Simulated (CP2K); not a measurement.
# doublet [Si5H10]+ at PM6

We compute a single-point energy of doublet [Si5H10]+. 

Program for the calculation: CP2K 2026.2.

4 further runs of the same task are left out: 4 set aside as unsound or not needed.

**1. The molecule**

[Si5H10]+: 15 atoms, total charge +1, spin state doublet. SMILES of the parent species: `[SiH2]1[SiH2][SiH2][SiH2][SiH2]1`. The shape is that of a PBE0-D4/def2-TZVP optimisation. This is one conformer, not always the lowest. That shape belongs to the parent species and isn't relaxed for this state.

Bond lengths: Si1–Si2 2.341 Å, Si2–Si3 2.341 Å, Si3–Si4 2.346 Å, Si1–Si5 2.350 Å, Si4–Si5 2.358 Å, Si1–H6 1.491 Å, Si1–H7 1.489 Å, Si2–H8 1.488 Å, Si2–H9 1.491 Å, Si3–H10 1.489 Å, Si3–H11 1.491 Å, Si4–H12 1.490 Å, Si4–H13 1.489 Å, Si5–H14 1.489 Å, Si5–H15 1.490 Å. Some angles: Si1–Si2–Si3 100.9°, Si2–Si1–Si5 103.6°, Si2–Si3–Si4 102.6°, Si3–Si4–Si5 105.3°, Si1–Si5–Si4 105.6°, Si1–Si2–H8 114.0°, Si1–Si2–H9 109.3°, Si3–Si2–H8 114.3°, Si3–Si2–H9 109.1°, Si2–Si1–H6 108.2°.

**2. The energy at PM6**

The input, qs.inp:

```
&GLOBAL
    PROJECT qs
    RUN_TYPE ENERGY
    PRINT_LEVEL MEDIUM
&END GLOBAL
&FORCE_EVAL
    METHOD QUICKSTEP
    &DFT
        CHARGE 1
        MULTIPLICITY 2
        LSD T
        &QS
            METHOD PM6
            EPS_DEFAULT 1.0E-10
            &SE
                &COULOMB
                    CUTOFF [angstrom] 50
                    RC_RANGE [angstrom] 0
                &END COULOMB
                &EXCHANGE
                    CUTOFF [angstrom] 50
                    RC_RANGE [angstrom] 0
                &END EXCHANGE
            &END SE
        &END QS
        &POISSON
            PERIODIC NONE
            POISSON_SOLVER ANALYTIC
        &END POISSON
        &SCF
            SCF_GUESS ATOMIC
            EPS_SCF 1.0E-06
            MAX_SCF 150
            ADDED_MOS 4
            &DIAGONALIZATION
                ALGORITHM STANDARD
            &END DIAGONALIZATION
            &MIXING
                METHOD DIRECT_P_MIXING
                ALPHA 0.4
            &END MIXING
        &END SCF
        &PRINT
            &MOMENTS
                PERIODIC F
                REFERENCE COM
                MAX_MOMENT 1
            &END MOMENTS
            &MO ON
                ENERGIES T
                OCCUPATION_NUMBERS T
                NDIGITS 6
                &EACH
                    QS_SCF 0
                &END EACH
                ADD_LAST NUMERIC
            &END MO
            &HIRSHFELD OFF
            &END HIRSHFELD
        &END PRINT
    &END DFT
    &SUBSYS
        &CELL
            ABC 17.1 17 18
            PERIODIC NONE
        &END CELL
        &COORD
            Si    -1.084060     1.459050     0.707660
            Si    -0.059090    -0.250640     1.935200
            Si     1.685310    -0.847370     0.493250
            Si     0.606660    -0.977730    -1.585910
            Si    -1.132210     0.611030    -1.483210
            H     -0.194180     2.654660     0.740620
            H     -2.428560     1.852980     1.210560
            H      0.385250     0.161940     3.294480
            H     -1.000910    -1.399120     2.063570
            H      2.395090    -2.100510     0.869400
            H      2.671440     0.270290     0.461680
            H      0.014450    -2.335600    -1.746080
            H      1.530020    -0.729740    -2.727130
            H     -0.952370     1.690690    -2.492650
            H     -2.436840    -0.059940    -1.741430
        &END COORD
        &TOPOLOGY
            &CENTER_COORDINATES
            &END CENTER_COORDINATES
        &END TOPOLOGY
    &END SUBSYS
&END FORCE_EVAL
```

Started as:

```console
$ OMP_NUM_THREADS=1 cp2k.psmp -i qs.inp -o qs.out
```

The program printed:

```text
CP2K| version string:                                       CP2K version 2026.2
[...]
 GLOBAL| Method name                                                        CP2K
[...]
 GLOBAL| Run type                                                         ENERGY
[...]
                             - Atoms:                                         15
[...]
                             - Spherical basis functions:                     55
[...]
 Number of electrons:                                                         15
[...]
     1 P_Mix/Diag. 0.40E+00    0.1     0.39690950       -11.6842631228 -1.17E+01
[...]
    25 DIIS/Diag.  0.63E-06    0.0     0.00000092       -18.0311601026 -6.63E-11
  *** SCF run converged in    25 steps ***
  Core-core repulsion energy [eV]:                           1541.10982144169111
  Core Hamiltonian energy [eV]:                              -665.40212555528478
  Two-electron integral energy [eV]:                        -2732.72102963444468
  Electronic energy [eV]:                                   -2031.76264037250689
  Total energy [eV]:                                         -490.65281893081607
  Atomic reference energy [eV]:                               500.70565573127078
  Heat of formation [kcal/mol]:                               231.82394225052917
[...]
 SE_DIPOLE| Moment [Debye]         -0.45886784       0.11651866      -1.72780217
 SE_DIPOLE| Derivative [a.u.]       0.00000000       0.00000000       0.00000000
 ENERGY| Total FORCE_EVAL ( QS ) energy [hartree]            -18.031160102597958
[...]
```

It took 2.7 s on 1 thread of AMD EPYC (Zen 3), shared host; peak memory 0.35 GiB.

**3. What came out**

Level: PM6.

| quantity | value |
| --- | --- |
| total energy | -18.03116 Eh |
| HOMO energy (highest over α and β) | -12.07 eV |
| LUMO energy (lowest over α and β) | -8.15 eV |
| heat of formation | 231.8 kcal/mol |
